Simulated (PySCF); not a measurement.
# C₅H₉O₃−: a tour of settings, part 2 of 2

PySCF 2.14.0. Atoms count from 0. The steps go on from the part before.

## 4. Nuclear shieldings: X3LYP/pcSseg-1

What the job is given:

```
{"job": {"kind": "nmr", "xc": "X3LYP", "basis": "pcSseg-1", "pop": true}, "charge": -1, "multiplicity": 1}
C     -2.209144    -0.544767    -0.624901
O     -1.463707    -0.249083     0.515295
C     -0.154557     0.291855     0.237719
C      0.332327     0.927591     1.534285
C      0.851308    -0.722518    -0.272748
C      2.124329     0.034688    -0.882267
O      1.861879     0.990538    -1.622617
O      3.221536    -0.428643    -0.555477
H     -3.202301    -0.845076    -0.284877
H     -2.299130     0.331710    -1.283034
H     -1.771862    -1.364900    -1.208853
H     -0.259903     1.072288    -0.533709
H      1.322111     1.341856     1.366927
H     -0.345937     1.716658     1.855740
H      0.387492     0.171838     2.315088
H      0.424628    -1.313504    -1.087678
H      1.173935    -1.398503     0.521199
```

Level: GIAO X3LYP/pcSseg-1 NMR shielding, non-relativistic, gas phase.

The log of the run:

```text
coarse grid: 14272 points
cycle   1  E = -421.0585457992  dE =  1.052e+00  |g| = 1.276e+00  |ddm| = 3.536e+00
cycle   2  E = -420.5484605110  dE =  5.101e-01  |g| = 2.098e+00  |ddm| = 3.893e+00
cycle   3  E = -421.3537853321  dE = -8.053e-01  |g| = 1.877e-01  |ddm| = 2.962e+00
cycle   4  E = -421.3606647121  dE = -6.879e-03  |g| = 8.236e-02  |ddm| = 2.377e-01
cycle   5  E = -421.3622347364  dE = -1.570e-03  |g| = 1.964e-02  |ddm| = 8.114e-02
cycle   6  E = -421.3622833165  dE = -4.858e-05  |g| = 1.162e-02  |ddm| = 2.254e-02
cycle   7  E = -421.3623064836  dE = -2.317e-05  |g| = 2.855e-03  |ddm| = 1.025e-02
cycle   8  E = -421.3623080873  dE = -1.604e-06  |g| = 6.972e-04  |ddm| = 3.198e-03
final grid: 138016 points
cycle   9  E = -421.4559842045  dE = -3.711e-05  |g| = 7.816e-03  |ddm| = 2.511e-02
cycle  10  E = -421.4559701612  dE =  1.404e-05  |g| = 1.160e-02  |ddm| = 1.282e-02
cycle  11  E = -421.4559964539  dE = -2.629e-05  |g| = 1.557e-03  |ddm| = 8.481e-03
cycle  12  E = -421.4559969027  dE = -4.488e-07  |g| = 3.380e-04  |ddm| = 1.354e-03
cycle  13  E = -421.4559969149  dE = -1.219e-08  |g| = 2.230e-04  |ddm| = 4.132e-04
cycle  14  E = -421.4559969240  dE = -9.058e-09  |g| = 2.829e-05  |ddm| = 1.863e-04
cycle  15  E = -421.4559969241  dE = -1.482e-10  |g| = 1.018e-05  |ddm| = 2.911e-05
converged SCF energy = -421.4559969241

GIAO shielding tensors (ppm)
atom      isotropic    diamagn.    paramagn.     s11        s22        s33       span
  0 C      124.491     242.448    -117.957     88.838    106.538    178.097     89.258
  1 O      288.895     399.783    -110.888    259.524    271.662    335.499     75.975
  2 C       93.550     247.034    -153.484     62.422     72.040    146.190     83.767
  3 C      157.651     247.509     -89.858    142.237    149.170    181.547     39.310
  4 C      134.671     251.161    -116.490     94.354    144.232    165.426     71.073
  5 C       12.026     244.136    -232.111    -80.439     55.245     61.272    141.711
  6 O       15.536     411.012    -395.476   -193.733    -15.978    256.321    450.054
  7 O      -35.030     404.991    -440.022   -246.918    -48.840    190.666    437.585
  8 H       28.479      29.259      -0.780     24.478     26.235     34.726     10.248
  9 H       28.793      30.338      -1.545     25.262     26.291     34.826      9.564
 10 H       28.028      30.912      -2.885     23.975     26.606     33.503      9.527
 11 H       27.784      33.782      -5.998     25.282     27.007     31.064      5.782
 12 H       30.201      30.962      -0.761     25.656     30.052     34.895      9.239
 13 H       30.999      31.027      -0.028     27.212     28.905     36.880      9.668
 14 H       31.104      31.785      -0.681     28.331     29.326     35.656      7.325
 15 H       29.079      33.637      -4.558     26.148     29.678     31.411      5.263
 16 H       30.862      34.225      -3.363     28.302     30.282     34.001      5.699
```

Wall time 23 s (1 thread of Arm Neoverse V1, shared host); peak memory 0.83 GiB.

This run: δ C5 170.1, C2 88.6, C0 57.7, C4 47.5, H11 4.03, H8 3.38 ppm (means over like atoms).

## 5. Nuclear shieldings: OPBE/pcSseg-1

Settings changed since step 4:

```diff
@@ -1,2 +1,2 @@
-{"job": {"kind": "nmr", "xc": "X3LYP", "basis": "pcSseg-1", "pop": true}, "charge": -1, "multiplicity": 1}
+{"job": {"kind": "nmr", "xc": "OPBE", "basis": "pcSseg-1", "pop": true, "scf": {"guess": "sap"}}, "charge": -1, "multiplicity": 1}
 C     -2.209144    -0.544767    -0.624901
```

Level: GIAO OPBE/pcSseg-1 NMR shielding, non-relativistic, gas phase.

The log of the run:

```text
final grid: 138016 points
cycle   1  E = -333.6259669198  dE =  7.824e+01  |g| = 1.221e+01  |ddm| = 4.706e+01
cycle   2  E = -199.5412720594  dE =  1.341e+02  |g| = 2.497e+01  |ddm| = 4.990e+01
cycle   3  E = -317.6143414135  dE = -1.181e+02  |g| = 1.384e+01  |ddm| = 2.028e+01
cycle   4  E = -405.4173787430  dE = -8.780e+01  |g| = 6.349e+00  |ddm| = 1.874e+01
cycle   5  E = -398.7585791755  dE =  6.659e+00  |g| = 8.263e+00  |ddm| = 2.349e+01
cycle   6  E = -410.8421078838  dE = -1.208e+01  |g| = 5.279e+00  |ddm| = 2.287e+01
cycle   7  E = -420.3543470448  dE = -9.512e+00  |g| = 2.235e+00  |ddm| = 1.218e+01
cycle   8  E = -417.1384135415  dE =  3.216e+00  |g| = 3.520e+00  |ddm| = 5.074e+00
cycle   9  E = -421.3654765532  dE = -4.227e+00  |g| = 4.596e-01  |ddm| = 4.559e+00
cycle  10  E = -421.3918648489  dE = -2.639e-02  |g| = 3.524e-01  |ddm| = 5.984e-01
cycle  11  E = -421.4107177562  dE = -1.885e-02  |g| = 2.043e-01  |ddm| = 4.954e-01
cycle  12  E = -421.4174186054  dE = -6.701e-03  |g| = 1.009e-01  |ddm| = 1.699e-01
cycle  13  E = -421.4190169212  dE = -1.598e-03  |g| = 5.863e-02  |ddm| = 1.426e-01
cycle  14  E = -421.4196905799  dE = -6.737e-04  |g| = 1.253e-02  |ddm| = 4.791e-02
cycle  15  E = -421.4197260744  dE = -3.549e-05  |g| = 2.658e-03  |ddm| = 1.342e-02
cycle  16  E = -421.4197262444  dE = -1.700e-07  |g| = 2.657e-03  |ddm| = 4.571e-03
cycle  17  E = -421.4197277257  dE = -1.481e-06  |g| = 3.024e-04  |ddm| = 2.542e-03
cycle  18  E = -421.4197277386  dE = -1.283e-08  |g| = 1.530e-04  |ddm| = 3.841e-04
cycle  19  E = -421.4197277435  dE = -4.899e-09  |g| = 4.833e-05  |ddm| = 1.557e-04
cycle  20  E = -421.4197277439  dE = -4.740e-10  |g| = 1.374e-05  |ddm| = 5.071e-05
converged SCF energy = -421.4197277439

GIAO shielding tensors (ppm)
atom      isotropic    diamagn.    paramagn.     s11        s22        s33       span
  0 C      131.695     244.460    -112.764     97.338    114.047    183.701     86.363
  1 O      285.676     397.686    -112.010    255.162    268.757    333.108     77.946
  2 C      103.049     248.414    -145.365     72.787     82.673    153.689     80.902
  3 C      164.498     248.815     -84.317    150.181    156.664    186.650     36.469
  4 C      144.856     251.717    -106.861    107.834    153.107    173.627     65.793
  5 C       30.368     245.394    -215.026    -54.421     62.771     82.754    137.175
  6 O       22.442     408.568    -386.126   -171.428    -15.903    254.657    426.085
  7 O      -22.678     403.176    -425.854   -217.145    -40.661    189.772    406.917
  8 H       28.431      29.283      -0.852     24.479     26.114     34.700     10.221
  9 H       28.657      30.254      -1.597     25.090     26.066     34.815      9.725
 10 H       27.823      30.775      -2.952     23.728     26.335     33.405      9.676
 11 H       27.569      33.561      -5.992     24.966     26.881     30.860      5.894
 12 H       30.030      30.704      -0.674     25.380     29.825     34.885      9.505
 13 H       30.920      30.982      -0.062     27.060     28.783     36.917      9.857
 14 H       30.976      31.603      -0.627     28.113     29.144     35.672      7.559
 15 H       28.773      33.367      -4.593     25.618     29.478     31.224      5.606
 16 H       30.637      34.090      -3.453     27.943     30.056     33.913      5.969
```

Wall time 49 s (1 thread of Arm Neoverse V1, shared host); peak memory 0.73 GiB.

This run: δ C5 157.1, C2 84.5, C0 55.8, C4 42.6, H11 4.10, H8 3.37 ppm (means over like atoms).

## 6. TDDFT and polarisability: PBE0/3-21G

Settings changed since step 5:

```diff
@@ -1,2 +1,2 @@
-{"job": {"kind": "nmr", "xc": "OPBE", "basis": "pcSseg-1", "pop": true, "scf": {"guess": "sap"}}, "charge": -1, "multiplicity": 1}
+{"job": {"kind": "uv", "xc": "PBE0", "basis": "3-21G", "nstates": 25, "ntriplets": 5, "tda": true, "grid": 1}, "charge": -1, "multiplicity": 1}
 C     -2.209144    -0.544767    -0.624901
```

Level: TDA PBE0/3-21G, vertical, gas phase, core orbitals frozen in the response.

The log of the run:

```text
final grid: 63688 points
cycle   1  E = -418.5861505714  dE =  9.817e-01  |g| = 1.165e+00  |ddm| = 3.996e+00
cycle   2  E = -418.3224105899  dE =  2.637e-01  |g| = 1.692e+00  |ddm| = 3.338e+00
cycle   3  E = -418.8386994573  dE = -5.163e-01  |g| = 1.444e-01  |ddm| = 2.264e+00
cycle   4  E = -418.8433993278  dE = -4.700e-03  |g| = 5.488e-02  |ddm| = 2.318e-01
cycle   5  E = -418.8438770998  dE = -4.778e-04  |g| = 3.229e-02  |ddm| = 8.325e-02
cycle   6  E = -418.8440659596  dE = -1.889e-04  |g| = 7.708e-03  |ddm| = 3.537e-02
cycle   7  E = -418.8440781913  dE = -1.223e-05  |g| = 1.238e-03  |ddm| = 8.545e-03
cycle   8  E = -418.8440785143  dE = -3.230e-07  |g| = 4.724e-04  |ddm| = 2.735e-03
cycle   9  E = -418.8440785538  dE = -3.952e-08  |g| = 1.017e-04  |ddm| = 5.046e-04
cycle  10  E = -418.8440785559  dE = -2.124e-09  |g| = 2.514e-05  |ddm| = 1.428e-04
cycle  11  E = -418.8440785561  dE = -1.468e-10  |g| = 6.926e-06  |ddm| = 3.326e-05
converged SCF energy = -418.8440785561

Static polarisability (au): isotropic 57.173, principal 50.202 52.700 68.616

Singlet excitations
state   eV       nm        f      main configurations
  1   5.8218    213.0   0.00270   H->L 0.54, H->L+4 0.17, H->L+1 0.13
  2   6.0205    205.9   0.01139   H-1->L 0.66, H-1->L+4 0.11, H-1->L+1 0.10
  3   6.4398    192.5   0.00285   H->L 0.37, H->L+1 0.26, H->L+4 0.17
  4   6.5586    189.0   0.00150   H-2->L 0.83
  5   6.5843    188.3   0.03191   H-1->L+1 0.29, H-1->L 0.22, H-1->L+4 0.16
  6   7.0483    175.9   0.00710   H->L+1 0.50, H->L+2 0.27, H->L+4 0.17
  7   7.1353    173.8   0.00556   H-1->L+1 0.45, H-1->L+2 0.30, H-1->L+4 0.19
  8   7.3246    169.3   0.00030   H-2->L+1 0.38, H->L+2 0.26, H->L+4 0.14
  9   7.3379    169.0   0.00156   H-2->L+1 0.47, H->L+2 0.21, H->L+4 0.11
 10   7.4781    165.8   0.00678   H-1->L+2 0.44, H-1->L+4 0.28, H-1->L+3 0.15
 11   7.6155    162.8   0.00365   H->L+3 0.64, H-1->L+3 0.12, H->L+2 0.09
 12   7.6766    161.5   0.00033   H-2->L+2 0.73, H-2->L+3 0.10
 13   7.7151    160.7   0.00105   H-1->L+3 0.67, H->L+3 0.14
 14   7.9995    155.0   0.02755   H->L+5 0.75, H->L+4 0.08
 15   8.0178    154.6   0.00364   H-2->L+3 0.73, H-1->L+5 0.10, H-2->L+2 0.08
 16   8.0348    154.3   0.00516   H-1->L+5 0.74
 17   8.1349    152.4   0.00133   H->L+6 0.85, H-1->L+6 0.10
 18   8.2231    150.8   0.00235   H-1->L+6 0.82, H->L+6 0.09
 19   8.3296    148.8   0.00248   H-2->L+5 0.75, H-2->L+4 0.19
 20   8.4682    146.4   0.03474   H-3->L 0.95
 21   8.5260    145.4   0.00030   H-2->L+6 0.94
 22   8.7147    142.3   0.00148   H->L+7 0.85, H-1->L+7 0.09
 23   8.8831    139.6   0.03252   H-1->L+7 0.23, H-2->L+4 0.23, H-2->L+5 0.11
 24   8.9627    138.3   0.04474   H-1->L+7 0.63, H-2->L+4 0.08
 25   9.1351    135.7   0.00307   H-3->L+1 0.55, H->L+8 0.19

Triplet excitations (Tamm-Dancoff, eV): 5.3241 5.4106 5.6664 6.2849 6.3342
```

It took 9.9 s on 1 thread of Arm Neoverse V1, shared host; peak memory 0.55 GiB.

Key values: HOMO -0.07 eV, LUMO 6.96 eV; lowest singlet 5.82 eV.

## 7. Comparing the runs: NMR shifts

Shifts (ppm) of some atoms, chosen among heavy atoms and hydrogens apart, with basis size and wall time:

| run | C5 | C4 | H11 | H15 | O7 | O6 | O1 | functions | time |
| --- | --- | --- | --- | --- | --- | --- | --- | --- | --- |
| PBE0/pcSseg-1 | 168.9 | 46.0 | 4.01 | 2.69 | 366.5 | 318.3 | 39.8 | 181 | 30 s |
| X3LYP/pcSseg-1 | 170.1 | 47.5 | 4.03 | 2.73 | 371.7 | 321.2 | 47.8 | 181 | 23 s |
| OPBE/pcSseg-1 | 157.1 | 42.6 | 4.10 | 2.90 | 356.3 | 311.2 | 48.0 | 181 | 49 s |

## 8. Side by side: electronic excitations

Excitations and ground-state properties, with basis size and wall time:

| run | lowest singlet (eV) | brightest (eV) | f | gap (eV) | α (Å³) | functions | time |
| --- | --- | --- | --- | --- | --- | --- | --- |
| PBE0/def2-SVPD | 4.68 | 5.66 | 0.013 | 5.37 | 12.26 | 241 | 46 s |
| PBE0/3-21G | 5.82 | 8.96 | 0.045 | 7.02 | 8.47 | 90 | 9.9 s |

## 9. What came out

The summary covers parts 1 to 2.

| quantity | value |
| --- | --- |
| 13C shifts against TMS (PBE0/pcSseg-1) | 168.9, 86.0, 56.7, 46.0, 23.9 ppm |
| 1H shifts against TMS (PBE0/pcSseg-1, means over atoms taken as alike) | 4.01, 3.32, 2.69, 1.03, 0.98 ppm |
| 17O shifts against H2O (PBE0/pcSseg-1) | 366.5, 318.3, 39.8 ppm |
| lowest singlet (PBE0/def2-SVPD) | 4.68 eV (265 nm), f = 0.011 |
| brightest single state of those computed | state 6, 5.66 eV, f = 0.013 |
| lowest triplet | 4.64 eV |
| range of the shift of O7 | 356.3 to 371.7 ppm |
| range of the lowest singlet | 4.68 to 5.82 eV |

Single values in the summary come from the first run of each kind that ended normally (PBE0/pcSseg-1; PBE0/def2-SVPD), which need not be the best level. The most deshielded hydrogen is H11 (hydrogen on an sp3 CH bonded to O), at 4.01 ppm: its carbon carries O, hence the downfield position. The first singlet state (HOMO→LUMO 0.88, HOMO−1→LUMO 0.10) lies at 4.68 eV and is weak; of the 6 states computed, the strongest absorption comes from state 6 at 5.66 eV (the last computed, so partners may be missing). The lowest triplet lies 0.04 eV below the lowest singlet (triplets in Tamm-Dancoff, singlets in full TDDFT). The lowest singlet lies above −ε(HOMO); no detachment energy was computed, so the anion's states may not be bound. Across the 3 runs the shift of O7 moves most, between 356.3 (OPBE/pcSseg-1) and 371.7 ppm (X3LYP/pcSseg-1). The lowest singlet runs from 4.68 eV (PBE0/def2-SVPD) to 5.82 eV (PBE0/3-21G), while the orbital gap spans 5.37 to 7.02 eV. The lowest state need not be the same one in every run. The runs solved for a few states only, so the brightest column depends on that window.
